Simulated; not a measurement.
# OH on a two-dimensional sheet of AlN of the honeycomb type: tilt and height of an adsorbed molecule

A grid of calculations on OH on a two-dimensional sheet of AlN of the honeycomb type (8 atoms of substrate and one adsorbate in a 2 × 2 cell), to see where the energy is lowest and how it rises around there.

Program: an electronic-structure code. Level of theory: DFT PBE+D3(BJ), scalar-relativistic, plane waves, PAW. These are calculated values, not measurements.

11 further runs of the same task are left out: 11 set aside as unsound or not needed. Runs told in other sessions of the task aren't counted.

## 1. The starting structure

Symmetry: P-6m2, No. 187, hexagonal system. Conventional cell: a = 3.121 Å, b = 3.121 Å, c = 28.000 Å, α = 90.00°, β = 90.00°, γ = 120.00°. Al (site symmetry -6m2) is surrounded by 3 N at 1.80 Å. N (site symmetry -6m2) is surrounded by 3 Al at 1.80 Å.

Coordinates:

```cif
data_structure
_symmetry_space_group_name_H-M 'P-6m2'
_symmetry_Int_Tables_number 187
_cell_length_a 3.1211
_cell_length_b 3.1211
_cell_length_c 28.0000
_cell_angle_alpha 90.000
_cell_angle_beta 90.000
_cell_angle_gamma 120.000
_cell_volume 236.21
loop_
_atom_site_label
_atom_site_type_symbol
_atom_site_symmetry_multiplicity
_atom_site_Wyckoff_symbol
_atom_site_fract_x
_atom_site_fract_y
_atom_site_fract_z
_atom_site_occupancy
Al1 Al 1 d 0.33333 0.66667 0.50000 1
N1 N 1 f 0.66667 0.33333 0.50000 1
```

This sheet was relaxed beforehand with the same method; its gap on the mesh is 2.92 eV.

## 2. The grid

Atoms count from 1 in the order of the input.

OH stands on one site of a rigid substrate while its tilt and height are varied at a fixed bond length.

- tilt of the O9-H10 axis from the surface normal: 7 values from 0 to 90 °
- height of O9 above the plane of Al1: 6 values from 1.34 to 2.89 Å

Nothing else is relaxed. Points are written as (first, second).

Of the runs on the grid, 9 are shown in the steps below; the others differ only in the two coordinates.

## 3. Point (30°, 1.34 Å)

The cell repeats along c, and a dipole correction in the vacuum removes the field between the copies.

Contents of input.yaml:

```yaml
crystal:
  lattice:
    - [6.242170092, 0.0, 0.0]
    - [-3.121085046, 5.4058778744, 0.0]
    - [0.0, 0.0, 18.0]
  atoms:
    - { symbol: Al, position: [0.1666666667, 0.3333333333, 0.2222222222] }
    - { symbol: Al, position: [0.1666666667, 0.8333333333, 0.2222222222] }
    - { symbol: Al, position: [0.6666666667, 0.3333333333, 0.2222222222] }
    - { symbol: Al, position: [0.6666666667, 0.8333333333, 0.2222222222] }
    - { symbol: "N", position: [0.3333333333, 0.1666666667, 0.2222222222] }
    - { symbol: "N", position: [0.3333333333, 0.6666666667, 0.2222222222] }
    - { symbol: "N", position: [0.8333333333, 0.1666666667, 0.2222222222] }
    - { symbol: "N", position: [0.8333333333, 0.6666666667, 0.2222222222] }
    - { symbol: O, position: [0.75, 0.75, 0.2966666667], spin: 1.0 }
    - { symbol: H, position: [0.8301003485, 0.75, 0.3447791891] }
basis:
  ecutwfc: 420
kpoints:
  mp_grid: { grid: [6, 6, 1] }
hamiltonian:
  xc: pbe
  pseudopotentials: { kind: paw, paw: { folder: soft_1 } }
  dispersion: d3bj
scf:
  occupations: { method: gaussian, width: 0.05 }
output:
  forces: true
  eigenvalues: true
  populations: true
magnetization:
  spin_polarized: true
efield:
  axis: 3
  dipole_correction: true
  ramp_width: 0.04
```

Launch:

```sh
$ dft run input.yaml --threads 1 --pin off --max-ram 3072MiB --backend cpu --events-out ev --progress --plain --runs-dir out
```

What it wrote, cut to the lines that bear on the results:

```text
Warning: RAYON_NUM_THREADS=1 ignored (pool sized by the plan → 1); use --threads N
[...]
Pseudopotentials: kind: paw
Pseudopotential: Al, paw, valence charge 3, recommended cutoff 420 eV (normal), <dir>
Pseudopotential: N, paw, valence charge 5, recommended cutoff 420 eV (normal), <dir>
Pseudopotential: O, paw, valence charge 6, recommended cutoff 420 eV (normal), <dir>
Pseudopotential: H, paw, valence charge 1, recommended cutoff 420 eV (normal), <dir>
Functional definition: PBE
[...]
Crystal: 10 atoms, lattice volume = 607.399 Å³
Basis set: ecut = 420 eV, 11905 PW (Γ), exchange–correlation on 90×90×250 points (8 copies of the dense FFT grid, shifted against one another)
[...]
  atom   4  Al    -3.55844865     2.19082270    -2.62744397
  atom   5  N     -0.08584533     0.02281344     0.15517972
  atom   6  N     -0.58804789    -0.16895256    -0.45945451
  atom   7  N     -0.16506860     0.64714184    -0.48211901
  atom   8  N      3.74216575    -2.14528269    -5.73492195
[...]
--- Band table (eV; the first three rows and the last of 40) ---
[...]
--- Löwdin populations: 10 sites ---
  site symbol       q [e]    m [muB]
     0     Al      1.8403     0.0016
     1     Al      1.8710     0.0831
     2     Al      1.8544     0.0791
     3     Al      1.7607     0.0075
     4      N      6.0811     0.0095
     5      N      6.0784     0.0238
     6      N      6.0792     0.0236
     7      N      5.8186     0.3667
     8      O      6.5960     0.3249
     9      H      0.6113     0.0383
  spilling = 0.010486 (of n_electrons = 39.000000)
```

Wall time 1.8 min (1 thread of Arm Neoverse V2, shared host); peak memory 0.98 GiB.

Read from this run: gap on the mesh 0.34 eV (a mesh can miss band crossings, so it may be none); dipole along +c 0.091 e·Å per cell.

## 4. Point (90°, 1.34 Å)

input.yaml: that of step 3 with these lines changed.

```diff
@@ -15,3 +15,3 @@
     - { symbol: O, position: [0.75, 0.75, 0.2966666667], spin: 1.0 }
-    - { symbol: H, position: [0.8301003485, 0.75, 0.3447791891] }
+    - { symbol: H, position: [0.9102006971, 0.75, 0.2966666667] }
 basis:
```

Launch:

```sh
$ dft run input.yaml --threads 1 --pin off --max-ram 3072MiB --backend cpu --events-out ev --progress --plain --runs-dir out
```

What it wrote, cut to the lines that bear on the results:

```text
[...]
this state was not tested for a lower state beside it, because the mixer in use, unlike msr1, does not test its closes by its own steps (another_mixer; see scf.mixing.algorithm and scf.lower_state_search)
SCF converged after 14 iterations
Magnetization: 1.0000 μB (20.0000 up, 19.0000 down)
Absolute magnetization: 1.0481 μB (∫|ρ↑−ρ↓|, with the PAW one-centre terms)
[...]
--- Löwdin populations: 10 sites ---
  site symbol       q [e]    m [muB]
     0     Al      1.8285     0.0019
     1     Al      1.9006     0.1105
     2     Al      1.8348     0.0696
     3     Al      1.7467     0.0027
     4      N      6.0768     0.0090
     5      N      6.0722     0.0221
     6      N      6.0779     0.0221
     7      N      5.8351     0.3423
     8      O      6.5953     0.3868
     9      H      0.6139    -0.0019
  spilling = 0.010721 (of n_electrons = 39.000000)
```

Run time: 1.8 min. Hardware: 1 thread of Arm Neoverse V2, shared host; peak memory 0.98 GiB.

This gives gap on the mesh 0.23 eV (a mesh can miss band crossings, so it may be none); dipole along +c -0.084 e·Å per cell.

## 5. Grid point (15°, 1.34 Å)

input.yaml: that of step 4 with these lines changed.

```diff
@@ -15,3 +15,3 @@
     - { symbol: O, position: [0.75, 0.75, 0.2966666667], spin: 1.0 }
-    - { symbol: H, position: [0.9102006971, 0.75, 0.2966666667] }
+    - { symbol: H, position: [0.7914629914, 0.75, 0.3503292126] }
 basis:
```

Launch:

```sh
$ dft run input.yaml --threads 1 --pin off --max-ram 3072MiB --backend cpu --events-out ev --progress --plain --runs-dir out
```

What it wrote, cut to the lines that bear on the results:

```text
Warning: RAYON_NUM_THREADS=1 ignored (pool sized by the plan → 1); use --threads N
[...]
Pseudopotentials: kind: paw
Pseudopotential: Al, paw, valence charge 3, recommended cutoff 420 eV (normal), <dir>
Pseudopotential: N, paw, valence charge 5, recommended cutoff 420 eV (normal), <dir>
Pseudopotential: O, paw, valence charge 6, recommended cutoff 420 eV (normal), <dir>
Pseudopotential: H, paw, valence charge 1, recommended cutoff 420 eV (normal), <dir>
Functional definition: PBE
[...]
--- Band table (eV; the first three rows and the last of 40) ---
[...]
--- Löwdin populations: 10 sites ---
  site symbol       q [e]    m [muB]
     0     Al      1.8409     0.0016
     1     Al      1.8498     0.0642
     2     Al      1.8448     0.0660
     3     Al      1.7587     0.0064
     4      N      6.0815     0.0079
     5      N      6.0781     0.0229
     6      N      6.0785     0.0229
     7      N      5.8163     0.3966
     8      O      6.6164     0.3070
     9      H      0.6267     0.0635
  spilling = 0.010466 (of n_electrons = 39.000000)
```

Wall time 1.8 min (1 thread of Arm Neoverse V2, shared host); peak memory 0.98 GiB.

Read from this run: gap on the mesh 0.59 eV (a mesh can miss band crossings, so it may be none); dipole along +c 0.096 e·Å per cell.

## 6. Point (45°, 1.34 Å)

input.yaml: that of step 5 with these lines changed.

```diff
@@ -15,3 +15,3 @@
     - { symbol: O, position: [0.75, 0.75, 0.2966666667], spin: 1.0 }
-    - { symbol: H, position: [0.7914629914, 0.75, 0.3503292126] }
+    - { symbol: H, position: [0.8632789993, 0.75, 0.3359503767] }
 basis:
```

Launch:

```sh
$ dft run input.yaml --threads 1 --pin off --max-ram 3072MiB --backend cpu --events-out ev --progress --plain --runs-dir out
```

What it wrote, cut to the lines that bear on the results:

```text
[...]
this state was not tested for a lower state beside it, because the mixer in use, unlike msr1, does not test its closes by its own steps (another_mixer; see scf.mixing.algorithm and scf.lower_state_search)
SCF converged after 14 iterations
Magnetization: 1.0000 μB (20.0000 up, 19.0000 down)
Absolute magnetization: 1.0440 μB (∫|ρ↑−ρ↓|, with the PAW one-centre terms)
[...]
--- Löwdin populations: 10 sites ---
  site symbol       q [e]    m [muB]
     0     Al      1.8392     0.0021
     1     Al      1.8939     0.1016
     2     Al      1.8590     0.0852
     3     Al      1.7606     0.0073
     4      N      6.0803     0.0108
     5      N      6.0775     0.0236
     6      N      6.0794     0.0236
     7      N      5.8215     0.3499
     8      O      6.5804     0.3362
     9      H      0.5989     0.0181
  spilling = 0.010492 (of n_electrons = 39.000000)
```

Run time: 1.7 min. Hardware: 1 thread of Arm Neoverse V2, shared host; peak memory 0.98 GiB.

This gives gap on the mesh 0.19 eV (a mesh can miss band crossings, so it may be none); dipole along +c 0.069 e·Å per cell.

## 7. Point (90°, 1.56 Å)

input.yaml: that of step 6 with these lines changed.

```diff
@@ -14,4 +14,4 @@
     - { symbol: "N", position: [0.8333333333, 0.6666666667, 0.2222222222] }
-    - { symbol: O, position: [0.75, 0.75, 0.2966666667], spin: 1.0 }
-    - { symbol: H, position: [0.8632789993, 0.75, 0.3359503767] }
+    - { symbol: O, position: [0.75, 0.75, 0.3088888889], spin: 1.0 }
+    - { symbol: H, position: [0.9102006971, 0.75, 0.3088888889] }
 basis:
```

Launch:

```sh
$ dft run input.yaml --threads 1 --pin off --max-ram 3072MiB --backend cpu --events-out ev --progress --plain --runs-dir out
```

What it wrote:

```text
[... 53 lines left out ...]
SCF 1 converged in 15 iterations: F = -4273.664297 eV  dr2 = 1.51e-9
SCF converged after 15 iterations
Magnetization: 1.0000 μB (20.0000 up, 19.0000 down)
Absolute magnetization: 1.0649 μB (∫|ρ↑−ρ↓|, with the PAW one-centre terms)
Spin contamination: 0.0022 ħ² per cell (⟨S²⟩ above its minimum at these occupations)
Per-site moments (μB) at R_I (Å): [(0.00017998150491337032, 0.7433082074342695), (0.003979089156394734, 0.7433082074342697), (0.0025350114818294186, 0.7433082074342697), (3.466574529001559e-5, 0.7431144078325483), (0.0041478222498049855, 0.7433082074342695), (0.009820371085653989, 0.7433082074342697), (0.011709376490535994, 0.7433082074342697), (0.25766928007598044, 0.6758988160715461), (0.18759226469303705, 0.412500000064008), (0.0007797828851767457, 0.412500000064008)]
Free energy (F): -4273.664297 eV
Harris-Foulkes:  -4273.664297 eV  (|F-HF|=1.00e-9)
Internal energy: -4273.664297 eV  (E = F + TS)
E sigma→0 (E₀):  -4273.664297 eV
Fermi energy:    -1.843610 eV
Dipole field:    D = -0.043914 V/Å  (p = -0.147405 e·Å, saw-weighted, corrected)
Work function:   Φ+ = 4.1795 eV   Φ− = 3.3891 eV
Levels:          The Fermi level and band energies are counted from a zero that moves with the ramp; work functions are not
--- Per-component energies (eV) ---
  E_band       = -359.541277
  E_kinetic    = 801.523860
  E_local      = -10572.612086  (includes V_loc(G=0)·N_el)
  E_nonlocal   = 235.694099
  E_hartree    = 4920.361103
  E_xc         = -471.095763
  E_vxc        = -522.732405  (∫ρ·V_xc dr)
  E_paw        = -2555.555233  (= ΣΔE_a)
  E_vpaw       = -141.289615  (= ΣTr[D̂ρ^β])
  E_aug_tail   = 0.003293  (compensation charges beyond the density's cutoff)
  E_efield     = 0.003237  (sawtooth field / dipole correction)
  E_vefield    = -0.849842  (∫n·V_field dr)
  E_ewald      = 3368.903231
  E_disp       = -0.890039  (pairwise vdW)
  E_smearing   = -0.000000  (= −TS)
  E_closure    = 0.000000  (closes the sum)
  Σ components = -4273.664297   (vs F -4273.664297, Δ=0.00e0)
--- Forces (eV/Å), atoms counted from 1 ---
  atom   1  Al    -0.29921246     0.09033967     0.07822446
  atom   2  Al     1.59767982     0.51654368    -1.09003140
  atom   3  Al     0.28007593    -1.12393610    -0.13940976
  atom   4  Al    -1.20839509     0.97666405     0.79753187
  atom   5  N     -0.08262656    -0.06729009    -0.00718621
  atom   6  N     -0.53721422    -0.13508072    -0.43050886
  atom   7  N     -0.20650889     0.66546555    -0.62197024
  atom   8  N      2.66355470    -1.78576509    -5.46799417
  atom   9  O     -0.46189504     0.53872609     5.32019994
  atom  10  H     -1.74545787     0.32433688     1.56117396
  max |Σ_I F_I| component: 2.96e-5 eV/Å
--- Band table (eV; the first three rows and the last of 40) ---
  k-point 0 ↑: bands = ["-23.4103", "-17.5915", "-16.6843", "-16.0858", "-15.9194", "-10.9048", "-9.3467", "-8.7908", "-8.4888", "-7.3140", "-6.1217", "-5.8767", "-5.3486", "-5.1899", "-4.9825", "-4.6174", "-4.5349", "-3.9945", "-3.8134", "-2.3965", "-0.9292", "0.9030", "1.4037", "1.6670", "1.8452", "1.8964", "2.2367", "2.3483", "2.7328", "3.0131"]
  k-point 1 ↑: bands = ["-23.4096", "-17.5419", "-16.7059", "-16.1265", "-15.9600", "-10.8733", "-9.1848", "-8.7182", "-8.3437", "-7.2622", "-6.3389", "-5.8611", "-5.4094", "-5.3353", "-5.0141", "-4.8226", "-4.6525", "-4.0943", "-3.8186", "-2.4258", "-0.6827", "0.9828", "1.5215", "1.7736", "1.9293", "2.0323", "2.2647", "2.5928", "2.8915", "3.1261"]
  k-point 2 ↑: bands = ["-23.4084", "-17.4178", "-16.7736", "-16.2408", "-16.0056", "-10.8107", "-8.8664", "-8.4817", "-7.9654", "-7.1042", "-6.7490", "-6.1115", "-5.7680", "-5.5017", "-5.4190", "-4.7812", "-4.7342", "-4.3035", "-3.8448", "-2.4850", "-0.1364", "1.0662", "1.5962", "1.9092", "2.0637", "2.3999", "2.4805", "3.0487", "3.2314", "3.5106"]
  k-point 19 ↓: bands = ["-22.7381", "-17.0085", "-16.6706", "-16.2798", "-15.9355", "-10.4766", "-8.5674", "-7.8661", "-7.5239", "-6.6424", "-6.6309", "-6.5034", "-6.0557", "-5.6592", "-4.9589", "-4.7596", "-4.6971", "-4.5368", "-3.6357", "-1.2150", "0.4725", "0.9961", "1.6544", "2.0802", "2.2363", "2.7047", "2.9877", "3.1423", "3.1493", "3.6842"]
--- Löwdin populations: 10 sites ---
  site symbol       q [e]    m [muB]
     0     Al      1.8255     0.0001
     1     Al      1.8647     0.0472
     2     Al      1.8198     0.0312
     3     Al      1.7748    -0.0063
     4      N      6.0778     0.0080
     5      N      6.0735     0.0154
     6      N      6.0775     0.0177
     7      N      5.8883     0.4264
     8      O      6.5781     0.4549
     9      H      0.6244    -0.0110
  spilling = 0.010145 (of n_electrons = 39.000000)
```

Run time: 2 min. Hardware: 1 thread of Arm Neoverse V2, shared host; peak memory 1 GiB.

From the log: gap on the mesh 1.11 eV; ionisation potential 4.73 eV (top face), 3.94 eV (bottom face); electron affinity 3.63 eV (top face), 2.84 eV (bottom face); dipole along +c -0.147 e·Å per cell.

## 8. The run at (90°, 2.89 Å)

input.yaml: that of step 7 with these lines changed.

```diff
@@ -14,4 +14,4 @@
     - { symbol: "N", position: [0.8333333333, 0.6666666667, 0.2222222222] }
-    - { symbol: O, position: [0.75, 0.75, 0.3088888889], spin: 1.0 }
-    - { symbol: H, position: [0.9102006971, 0.75, 0.3088888889] }
+    - { symbol: O, position: [0.75, 0.75, 0.3827777778], spin: 1.0 }
+    - { symbol: H, position: [0.9102006971, 0.75, 0.3827777778] }
 basis:
```

Launch:

```sh
$ dft run input.yaml --threads 1 --pin off --max-ram 3072MiB --backend cpu --events-out ev --progress --plain --runs-dir out
```

What it wrote:

```text
[... 66 lines left out ...]
SCF 1 converged in 29 iterations: F = -4274.422933 eV  dr2 = 7.40e-9
at 2 of the mixer's solves, the last at iteration 18, it left a direction of its history that read negative out of its fit and stepped the other way along it
SCF converged after 29 iterations
Magnetization: 1.0000 μB (20.0000 up, 19.0000 down)
Absolute magnetization: 1.0914 μB (∫|ρ↑−ρ↓|, with the PAW one-centre terms)
Spin contamination: 0.0041 ħ² per cell (⟨S²⟩ above its minimum at these occupations)
Per-site moments (μB) at R_I (Å): [(2.4783955324239413e-5, 0.7433082074342695), (-6.927587701364503e-5, 0.7433082074342697), (-0.0001296316986054807, 0.7433082074342697), (-0.00046247685563007875, 0.74330820743427), (0.007621355263459983, 0.7433082074342695), (0.006761608326512651, 0.7433082074342697), (0.006747939615309742, 0.7433082074342697), (0.12682485685127362, 0.74330820743427), (0.2833369000632636, 0.412500000064008), (-0.004573425807778455, 0.412500000064008)]
Free energy (F): -4274.422933 eV
Harris-Foulkes:  -4274.422933 eV  (|F-HF|=2.43e-8)
Internal energy: -4274.422933 eV  (E = F + TS)
E sigma→0 (E₀):  -4274.422933 eV
Fermi energy:    -3.858433 eV
Dipole field:    D = -0.079770 V/Å  (p = -0.267764 e·Å, saw-weighted, corrected)
Work function:   Φ+ = 6.5040 eV   Φ− = 5.0682 eV
Levels:          The Fermi level and band energies are counted from a zero that moves with the ramp; work functions are not
--- Per-component energies (eV) ---
  E_band       = -357.319783
  E_kinetic    = 789.369528
  E_local      = -9352.333626  (includes V_loc(G=0)·N_el)
  E_nonlocal   = 234.186145
  E_hartree    = 4315.730117
  E_xc         = -467.415477
  E_vxc        = -517.652946  (∫ρ·V_xc dr)
  E_paw        = -2554.084702  (= ΣΔE_a)
  E_vpaw       = -139.493584  (= ΣTr[D̂ρ^β])
  E_aug_tail   = 0.003234  (compensation charges beyond the density's cutoff)
  E_efield     = 0.010680  (sawtooth field / dipole correction)
  E_vefield    = -2.860333  (∫n·V_field dr)
  E_ewald      = 2760.948206
  E_disp       = -0.837037  (pairwise vdW)
  E_smearing   = -0.000000  (= −TS)
  E_closure    = -0.000000  (closes the sum)
  Σ components = -4274.422933   (vs F -4274.422933, Δ=0.00e0)
--- Forces (eV/Å), atoms counted from 1 ---
  atom   1  Al    -0.05484881    -0.00393888     0.18414096
  atom   2  Al     0.46296898     0.24637714     0.07518903
  atom   3  Al     0.04059484    -0.50582830     0.24940255
  atom   4  Al    -0.34994096     0.26172380     0.79253328
  atom   5  N     -0.01555339    -0.02802570    -0.15916823
  atom   6  N     -0.11751278    -0.01607891    -0.21853884
  atom   7  N     -0.04120348     0.11367081    -0.28263037
  atom   8  N      0.05871637    -0.02180154    -0.05447695
  atom   9  O      0.88913627    -0.07896720    -0.72817738
  atom  10  H     -0.87233705     0.03286783     0.14177142
  max |Σ_I F_I| component: 4.55e-5 eV/Å
--- Band table (eV; the first three rows and the last of 40) ---
  k-point 0 ↑: bands = ["-21.9741", "-17.8569", "-16.6697", "-16.3204", "-16.2799", "-9.0320", "-8.9851", "-8.8155", "-8.5331", "-6.8209", "-6.0430", "-5.6250", "-5.6218", "-5.4636", "-4.9264", "-4.8071", "-4.7994", "-4.6584", "-4.2867", "-4.2361", "-0.9726", "0.8921", "1.3157", "1.4259", "1.5014", "1.7168", "2.1113", "2.1897", "2.3337", "2.7104"]
  k-point 1 ↑: bands = ["-21.9741", "-17.7878", "-16.7155", "-16.3770", "-16.3028", "-8.9156", "-8.7958", "-8.6320", "-8.5190", "-6.7890", "-5.9966", "-5.8762", "-5.7747", "-5.5098", "-5.1782", "-4.9433", "-4.8592", "-4.7117", "-4.3834", "-4.2628", "-0.7162", "0.9959", "1.4613", "1.5472", "1.6195", "1.8590", "2.0504", "2.4448", "2.5624", "2.8694"]
  k-point 2 ↑: bands = ["-21.9740", "-17.5986", "-16.8945", "-16.4793", "-16.3192", "-8.6964", "-8.4299", "-8.3978", "-8.0238", "-6.7316", "-6.4496", "-6.2864", "-6.0348", "-5.8053", "-5.4162", "-5.1240", "-4.9948", "-4.8284", "-4.5117", "-4.2936", "-0.1283", "1.2100", "1.3888", "1.7713", "1.8309", "2.0172", "2.3336", "2.8879", "3.0451", "3.2719"]
  k-point 19 ↓: bands = ["-20.7807", "-17.2738", "-17.0518", "-16.4683", "-16.2958", "-8.3310", "-8.1580", "-8.0432", "-7.1826", "-6.9988", "-6.6949", "-6.5812", "-5.6605", "-5.3918", "-5.2965", "-5.0774", "-4.5691", "-4.4718", "-4.1970", "-3.6032", "0.5539", "0.7417", "1.5959", "1.9198", "1.9764", "2.2410", "2.8696", "3.0049", "3.0189", "3.3017"]
--- Löwdin populations: 10 sites ---
  site symbol       q [e]    m [muB]
     0     Al      1.8192    -0.0003
     1     Al      1.8286    -0.0046
     2     Al      1.8147    -0.0062
     3     Al      1.8125    -0.0114
     4      N      6.0799     0.0135
     5      N      6.0805     0.0114
     6      N      6.0808     0.0114
     7      N      6.0237     0.1935
     8      O      6.4801     0.8143
     9      H      0.5973    -0.0189
  spilling = 0.009808 (of n_electrons = 39.000000)
```

Run time: 3.1 min. Hardware: 1 thread of Arm Neoverse V2, shared host; peak memory 1 GiB.

This gives gap on the mesh 0.43 eV (a mesh can miss band crossings, so it may be none); dipole along +c -0.268 e·Å per cell.

(Part 1 of 3 ends here.)
